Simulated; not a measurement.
# HfSnTe4: a closer look at a trial structure, part 3 of 3

Aim: for this structure of HfSnTe4, see whether it has a gap, which orbitals make up the states near it and how charge is shared, tighten the relaxation and compute its phonons.

DFT PBE, scalar-relativistic, plane waves, PAW.

**4. Changed: mp_grid.grid [8, 8, 3]**

File input.yaml:

```yaml
crystal:
  lattice:
    - [4.0557597752, 0.0, 0.0]
    - [-2.0278798876, 3.512390997, 0.0]
    - [0.0, 0.0, 14.4777616141]
  atoms:
    - { symbol: Hf, position: [0.0, 0.0, 0.5] }
    - { symbol: Sn, position: [0.0, 0.0, 0.0] }
    - { symbol: Te, position: [0.3333333333, 0.6666666667, 0.1258631134] }
    - { symbol: Te, position: [0.3333333333, 0.6666666667, 0.6200973434] }
    - { symbol: Te, position: [0.6666666667, 0.3333333333, 0.3799026566] }
    - { symbol: Te, position: [0.6666666667, 0.3333333333, 0.8741368866] }
basis:
  ecutwfc: 420
kpoints:
  mp_grid: { grid: [8, 8, 3] }
hamiltonian:
  xc: pbe
scf:
  occupations: { method: fermi_dirac, width: 0.15 }
output:
  forces: true
  eigenvalues: true
  stress: true
```

Started as:

```
dft run input.yaml --threads 4 --pin off --max-ram 8192MiB --backend cpu --events-out ev --progress --plain --runs-dir out
```

Output, shortened:

```text
Warning: RAYON_NUM_THREADS=4 ignored (pool sized by the plan → 4); use --threads N
band count auto-derived: 64 (N_el = 104.0; filled up to band 52; 63 by the electrons, moments and atoms)
[...]
Pseudopotentials: kind: paw
Pseudopotential: Hf, paw, valence charge 26, recommended cutoff 420 eV (normal), Hf.paw
Pseudopotential: Sn, paw, valence charge 14, recommended cutoff 420 eV (normal), Sn.paw
[...]
  atom   3  Te     0.00000000    -0.00000000     0.00959654
  atom   4  Te     0.00000000    -0.00000000    -0.00078238
  atom   5  Te     0.00000000     0.00000000     0.00078238
  atom   6  Te     0.00000000     0.00000000    -0.00959654
[...]
--- Stress (GPa, compression-positive) ---
       -0.049968       0.000000      -0.000000
        0.000000      -0.049968      -0.000000
       -0.000000       0.000000       0.057008
  P = ⅓ Tr σ = -0.0143 GPa (-0.143 kbar)
--- Band table (eV; the first three rows and the last of 25) ---
[...]
```

Wall time 5.5 s (4 threads of Intel Xeon Platinum 8259CL at 2.50GHz (Skylake/Cascade Lake), shared host); peak memory 0.8 GiB.

```tsv
run	ending	energy change	pressure (GPa)	gap (eV)	force (eV/Å)	cycles	time
step 3	converged	0	0.0	0.00	0.00	40	92 s
variant	converged	-0.9 meV/atom	0.0	0.00	0.01	7	5.5 s
```

Changing the k-point mesh moves the energy by -0.9 meV/atom. Sampling errors of the energy have no fixed sign.

**5. Force constants and dispersion**

File input.yaml:

```yaml
crystal:
  lattice:
    - [4.0557597752, 0.0, 0.0]
    - [-2.0278798876, 3.512390997, 0.0]
    - [0.0, 0.0, 14.4777616141]
  atoms:
    - { symbol: Hf, position: [0.0, 0.0, 0.5] }
    - { symbol: Sn, position: [0.0, 0.0, 0.0] }
    - { symbol: Te, position: [0.3333333333, 0.6666666667, 0.1258631134] }
    - { symbol: Te, position: [0.3333333333, 0.6666666667, 0.6200973434] }
    - { symbol: Te, position: [0.6666666667, 0.3333333333, 0.3799026566] }
    - { symbol: Te, position: [0.6666666667, 0.3333333333, 0.8741368866] }
basis:
  ecutwfc: 420
kpoints:
  mp_grid: { grid: [12, 12, 4] }
hamiltonian:
  xc: pbe
scf:
  occupations: { method: fermi_dirac, width: 0.15 }
output:
  eigenvalues: true
phonons:
  method: dfpt
  eigenvectors: true
  qmesh: [2, 2, 1]
  temperatures: { t_max: 1000, t_step: 100 }
  qpath:
    path:
      - [[0.0, 0.0, 0.0], [0.5, 0.0, 0.0], [0.33333333, 0.33333333, 0.0], [0.0, 0.0, 0.0], [0.0, 0.0, 0.5], [0.5, 0.0, 0.5], [0.33333333, 0.33333333, 0.5], [0.0, 0.0, 0.5]]
      - [[0.5, 0.0, 0.5], [0.5, 0.0, 0.0]]
      - [[0.33333333, 0.33333333, 0.5], [0.33333333, 0.33333333, 0.0]]
    npoints: 8
```

Started as:

```
dft run input.yaml --threads 4 --pin off --max-ram 8192MiB --backend cpu --events-out ev --progress --plain --runs-dir out
```

Output:

```text
Warning: RAYON_NUM_THREADS=4 ignored (pool sized by the plan → 4); use --threads N
band count auto-derived: 64 (N_el = 104.0; filled up to band 52; 63 by the electrons, moments and atoms)
[... 10 set-up lines as earlier in the session ...]
Crystal: 6 atoms, lattice volume = 206.242 Å³
Basis set: ecut = 420 eV, 4045 PW (Γ), exchange–correlation on 60×60×200 points (8 copies of the dense FFT grid, shifted against one another)
Bands: 64, of which v1, the nominal top of the filled ones, is band 52 counted from 1 (51 counted from 0)
[... 1 set-up line as earlier in the session ...]
k-points: 69 of 576
[... 10 set-up lines as earlier in the session ...]
SCF iter   1: F=—  HF=-49668.176823 eV  |F-HF|=—  |Δ(HF+E_count)|=         —  Δρ=1.61e-3  dr2=2.36e-2  ethr=1.77e-3  ⟨swp⟩=7.2  Hψ=16838  notcnv=0
preconditioner: auto → LDOS  [metal: Δε(μ)=0.090 eV  Ē_g=10.611 eV  σ=0.150 eV  W_gap=0.15  n_scr=52 (ndim 8)  ℏωp=17.5 eV  f_vac=0.106  D(μ)=2.19/eV (n_scr^D=6)  β→1.0]
SCF iter   2: F=—  HF=-49668.177392 eV  |F-HF|=—  |Δ(HF+E_count)|=   5.69e-4  Δρ=9.77e-4  dr2=7.66e-3  ethr=2.27e-5  ⟨swp⟩=2.0  Hψ=6620  notcnv=0
SCF iter   3: F=—  HF=-49668.176144 eV  |F-HF|=—  |Δ(HF+E_count)|=   1.25e-3  Δρ=3.73e-4  dr2=1.08e-3  ethr=7.37e-6  ⟨swp⟩=2.9  Hψ=8404  notcnv=0
SCF iter   4: F=—  HF=-49668.176007 eV  |F-HF|=—  |Δ(HF+E_count)|=   1.37e-4  Δρ=9.77e-5  dr2=4.45e-5  ethr=1.04e-6  ⟨swp⟩=2.0  Hψ=5832  notcnv=0
SCF iter   5: F=—  HF=-49668.175995 eV  |F-HF|=—  |Δ(HF+E_count)|=   1.24e-5  Δρ=3.28e-5  dr2=2.53e-6  ethr=4.28e-8  ⟨swp⟩=2.0  Hψ=7936  notcnv=0
SCF iter   6: F=—  HF=-49668.175976 eV  |F-HF|=—  |Δ(HF+E_count)|=   1.90e-5  Δρ=9.98e-6  dr2=2.50e-7  ethr=2.44e-9  ⟨swp⟩=2.0  Hψ=7978  notcnv=0
SCF iter   7: F=—  HF=-49668.175976 eV  |F-HF|=—  |Δ(HF+E_count)|=   1.40e-7  Δρ=2.71e-6  dr2=1.45e-8  ethr=2.40e-10  ⟨swp⟩=2.0  Hψ=5593  notcnv=0
SCF iter   8: F=—  HF=-49668.175976 eV  |F-HF|=—  |Δ(HF+E_count)|=   6.24e-9  Δρ=7.23e-7  dr2=1.29e-9  ethr=1.39e-11  ⟨swp⟩=2.0  Hψ=7686  notcnv=0
SCF iter   9: F=—  HF=-49668.175976 eV  |F-HF|=—  |Δ(HF+E_count)|=  5.89e-10  Δρ=1.38e-7  dr2=3.44e-11  ethr=1.24e-12  ⟨swp⟩=2.0  Hψ=8021  notcnv=0
SCF iter  10: F=-49668.175976 eV  HF=-49668.175976 eV  |F-HF|=1.46e-11  |Δ(HF+E_count)|=  4.37e-11  Δρ=5.84e-8  dr2=7.45e-12  ethr=1.00e-12  ⟨swp⟩=8.7  Hψ=20784  notcnv=0
SCF 1 converged in 10 iterations: F = -49668.175976 eV  dr2 = 7.45e-12
phonons: the bands overlap, so this run is a metal and interpolates without the dipole-dipole term. If the crystal is really an insulator or semiconductor, its LO-TO splitting is missing
NSCF: frozen V_eff on 69 k-points
NSCF: frozen V_eff on 164 k-points
DFPT response loops at q = (0, 0, 0) (fractional): preconditioner auto → Kerker (q_TF=auto, 2.434 Å⁻¹) (partly filled bands, converged f_vac=0.107); β = 1.00, the filter's whole step (`scf.mixing.beta` (0.50) is not read by the response loops under this deck's `scf.mixing.preconditioner`; to damp them name `kerker` or `kerker_dos`, under which they read `scf.mixing.beta`, and type it under 1.00, their step now; both keys bind the ground state too); Broyden in place of MSR1
NSCF: frozen V_eff on 328 k-points
DFPT response loops at q = (0, -0.5, 0) (fractional): mixed as the last ones told, above
SCF converged after 10 iterations
Free energy (F): -49668.175976 eV
Harris-Foulkes:  -49668.175976 eV  (|F-HF|=1.46e-11)
Internal energy: -49668.007172 eV  (E = F + TS)
E sigma→0 (E₀):  -49668.091574 eV
Entropy (-TS):   -0.168804 eV (-28.134 meV/atom)
Fermi energy:    8.495822 eV
--- Per-component energies (eV) ---
  E_band       = -1431.473148
  E_kinetic    = 1326.483612
  E_local      = -16422.417049  (includes V_loc(G=0)·N_el)
  E_nonlocal   = -2516.738062
  E_hartree    = 8704.608971
  E_xc         = -1176.385499
  E_vxc        = -774.503866  (∫ρ·V_xc dr)
  E_paw        = -29714.835023  (= ΣΔE_a)
  E_vpaw       = -453.514929  (= ΣTr[D̂ρ^β])
  E_aug_tail   = -0.000704  (compensation charges beyond the density's cutoff)
  E_ewald      = -9868.723418
  E_smearing   = -0.168804  (= −TS)
  E_closure    = 0.000000  (closes the sum)
  Σ components = -49668.175976   (vs F -49668.175976, Δ=0.00e0)
--- Band table (eV; the first three rows and the last of 69) ---
  k-point 0: bands = ["-54.4933", "-27.9236", "-27.9236", "-27.9235", "-27.9235", "-27.9119", "-27.9119", "-27.9111", "-27.9111", "-27.9075", "-27.9070", "-27.7746", "-27.7746", "-27.7713", "-27.7713", "-27.7547", "-27.7547", "-27.7539", "-27.7539", "-27.7443", "-27.7438", "-23.0873", "-23.0853", "-23.0853", "-13.0269", "-13.0269", "-12.9978", "-12.9965", "-12.9965", "-4.4869", "-4.4659", "-4.4654", "-4.4548", "-4.4548", "-4.4477", "-4.4477", "-3.8182", "-3.2360", "-2.6067", "-2.2047", "2.3846", "4.3274", "6.1949", "6.3864", "6.3864", "7.9436", "8.0623", "8.0623", "8.5141", "8.5141", "8.7102", "8.7102", "9.2661", "9.4261", "9.4261", "9.9377", "11.3107", "11.8024", "11.8024", "12.5920", "12.5920", "12.9493", "13.0924", "14.9489"]
  k-point 1: bands = ["-54.4933", "-27.9236", "-27.9236", "-27.9235", "-27.9235", "-27.9119", "-27.9119", "-27.9111", "-27.9111", "-27.9075", "-27.9070", "-27.7746", "-27.7746", "-27.7713", "-27.7713", "-27.7547", "-27.7547", "-27.7539", "-27.7539", "-27.7443", "-27.7438", "-23.0873", "-23.0853", "-23.0853", "-13.0269", "-13.0269", "-12.9978", "-12.9964", "-12.9964", "-4.4869", "-4.4659", "-4.4654", "-4.4548", "-4.4548", "-4.4477", "-4.4477", "-3.8166", "-3.2444", "-2.5847", "-2.2212", "2.4032", "4.2519", "6.3864", "6.3864", "6.4127", "7.6367", "8.0634", "8.0634", "8.5079", "8.5079", "8.7158", "8.7158", "9.4261", "9.4261", "9.4735", "9.9029", "11.2936", "11.7965", "11.7965", "12.5999", "12.5999", "12.9466", "13.1636", "14.7152"]
  k-point 2: bands = ["-54.4933", "-27.9236", "-27.9236", "-27.9235", "-27.9235", "-27.9119", "-27.9119", "-27.9111", "-27.9111", "-27.9075", "-27.9070", "-27.7746", "-27.7746", "-27.7713", "-27.7713", "-27.7547", "-27.7547", "-27.7539", "-27.7539", "-27.7443", "-27.7438", "-23.0873", "-23.0853", "-23.0853", "-13.0269", "-13.0269", "-12.9978", "-12.9965", "-12.9965", "-4.4869", "-4.4659", "-4.4654", "-4.4548", "-4.4548", "-4.4477", "-4.4477", "-3.8151", "-3.2526", "-2.5609", "-2.2397", "2.4226", "4.1817", "6.3864", "6.3864", "6.7643", "7.2242", "8.0645", "8.0645", "8.5021", "8.5021", "8.7211", "8.7211", "9.4261", "9.4261", "9.7148", "9.8009", "11.2755", "11.7906", "11.7906", "12.6077", "12.6077", "12.9440", "13.2508", "14.4955"]
  k-point 68: bands = ["-54.4921", "-27.9219", "-27.9216", "-27.9215", "-27.9215", "-27.9127", "-27.9123", "-27.9123", "-27.9116", "-27.9053", "-27.9053", "-27.7735", "-27.7706", "-27.7706", "-27.7695", "-27.7555", "-27.7555", "-27.7547", "-27.7540", "-27.7419", "-27.7419", "-23.1233", "-23.1233", "-23.0689", "-13.0305", "-13.0305", "-12.9977", "-12.9977", "-12.9828", "-4.4801", "-4.4742", "-4.4565", "-4.4565", "-4.4526", "-4.4526", "-4.4478", "-1.8649", "-1.8649", "-1.8089", "-1.8089", "1.1502", "4.3929", "4.7457", "4.7457", "4.9489", "5.0334", "5.0334", "6.1388", "6.4258", "6.4258", "7.1835", "7.1835", "8.9106", "9.9358", "10.6155", "10.6155", "11.7808", "11.7808", "12.5847", "12.8164", "12.8164", "13.9916", "14.9508", "14.9508"]
--- Phonons (Γ-DFPT): 8 representative perturbations + reference (Σ response iterations 27) ---
  ASR residual: 6.886e-4 → 0.000e0 eV/Å²; symmetrization residual: 4.606e-5 eV/Å²
  ASR residual per site (eV/Å²): 6.89e-4 9.69e-5 1.74e-4 5.33e-5 5.33e-5 1.74e-4
  Γ frequencies (cm⁻¹): 0.00 0.00 0.00 8.69 8.69 15.31 72.53 72.53 88.78 88.78 98.47 98.47 107.46 107.46 115.19 132.32 161.28 167.09
--- Phonons (arbitrary-q DFPT): 2 irreducible q on the 2×2×1 mesh ---
  q = [0.0000, 0.0000, 0.0000] (star 1, of the zone-centre solve; hermiticity 8.58e-6, symmetrization 1.98e-11): -0.00 0.00 0.00 8.69 8.69 15.31 72.53 72.53 88.78 88.78 98.47 98.47 107.46 107.46 115.19 132.32 161.28 167.09
  q = [0.0000, -0.5000, 0.0000] (star 3, 12 solved perturbations on 164 of 576 k-point pairs; hermiticity 5.76e-6, symmetrization 1.80e-13): 30.38 35.40 50.74 53.22 73.57 75.70 83.20 84.33 88.09 98.93 103.55 114.64 115.23 125.59 126.51 130.10 156.49 157.59
  sum rule: each row above includes the acoustic sum rule's correction from the zone centre's row sums; it moved no ω² by more than (1.02 cm⁻¹)²
  mesh force constants: q→R imaginary residual 2.72e-17; ASR residual 6.886e-4 → 0.000e0 eV/Å²; symmetrization residual 8.882e-15 eV/Å²
  interpolated dispersion: 75 rows × 18 modes
  density of states and harmonic sums: on the 18×18×5 q-mesh, interpolated from the force constants of a 2×2×1 supercell (no non-analytic term)
  largest difference from the sums on the solved wave vectors: F 1.52e-1 eV, S 2.16e-4 and C_V 6.45e-5 eV/K
  zero-point energy: 0.102249 eV/cell   skipped modes (ω ≤ 0): 3   left out of the sums: 1.03e-4 of the cell's modes: C_V's classical limit lies that fraction below 3 k_B per atom; for a crystal, a wire or a layer, F and S can be off by more, and a phonons.interpolated_qmesh denser along its periods is the remedy for the sampling
```

Wall time 22 min (4 threads of Intel Xeon Platinum 8259CL at 2.50GHz (Skylake/Cascade Lake), shared host); peak memory 5.3 GiB.

Frequencies at the path's corners, from the force constants of the 2×2×1 mesh (cm⁻¹):

```
point                                                     frequencies
    M   30 35 51 53 74 76 83 84 88 99 104 115 115 126 126 130 156 158
    K  22 52 70 70 75 75 84 87 87 105 105 110 125 128 138 138 139 139
    A         6 6 6 6 10 11 72 72 89 89 98 98 108 108 115 132 162 167
    L   30 35 51 53 74 76 83 84 88 99 104 114 115 126 126 130 157 157
    H  22 52 70 70 75 75 84 87 87 105 105 110 125 128 138 138 140 140
```

Phonon density of states in bins of 5 cm⁻¹:

| bin centre (cm⁻¹) | share of modes (%) |
| --- | --- |
| 2.5 | 0.0 |
| 7.5 | 0.6 |
| 12.5 | 1.0 |
| 17.5 | 1.4 |
| 22.5 | 3.0 |
| 27.5 | 2.4 |
| 32.5 | 1.5 |
| 37.5 | 2.1 |
| 42.5 | 2.0 |
| 47.5 | 2.8 |
| 52.5 | 3.7 |
| 57.5 | 2.0 |
| 62.5 | 1.9 |
| 67.5 | 1.9 |
| 72.5 | 7.5 |
| 77.5 | 3.6 |
| 82.5 | 2.8 |
| 87.5 | 8.0 |
| 92.5 | 5.0 |
| 97.5 | 5.8 |
| 102.5 | 4.3 |
| 107.5 | 2.1 |
| 112.5 | 4.5 |
| 117.5 | 3.7 |
| 122.5 | 2.7 |
| 127.5 | 4.5 |
| 132.5 | 4.4 |
| 137.5 | 3.6 |
| 142.5 | 1.2 |
| 147.5 | 4.1 |
| 152.5 | 3.9 |
| 157.5 | 1.6 |
| 162.5 | 0.5 |
| 167.5 | 0.1 |

phthermo.tsv, divided by the number of atoms:

```tsv
T (K)	F_vib (meV)	S (k_B)	C_V (k_B)
0	17.0	0.00	0.00
100	6.0	2.79	2.56
200	-27.0	4.69	2.88
300	-72.8	5.87	2.94
400	-127.3	6.72	2.97
500	-188.2	7.39	2.98
600	-254.3	7.93	2.99
700	-324.6	8.39	2.99
800	-398.7	8.79	2.99
900	-476.0	9.14	2.99
1000	-556.2	9.46	2.99
```

**6. Summary of results**

What follows sums up all 3 parts.

```
                       quantity                                    value
                            gap                             none (metal)
      states at the Fermi level                     2.13 per eV per cell
                  Bader charges  Hf +1.72, Sn +0.79, Te -0.86 to -0.39 e
highest frequency on the q mesh                                 167 cm⁻¹
              zero-point energy                            17.0 meV/atom
             S and C_V at 300 K                   5.87 and 2.94 k_B/atom
```

Bands cross the Fermi level: a metal at this level of theory. Of the projected weight within 0.25 eV of the Fermi level, the largest part is Te 5p (82 %). Bader charges go up to 1.7 e. On the 2×2×1 q mesh all modes are real. The q mesh is coarse, so values between its points are rough. At 300 K the heat capacity has reached 98 % of the Dulong–Petit value, so most modes are already excited. These runs have no spin-orbit coupling; with Hf, Te it would split and shift bands. Layers here are held mostly by dispersion, which this level lacks, so their spacing and the stiffness across them are unreliable there. For a metal these values are sensitive to the k mesh.
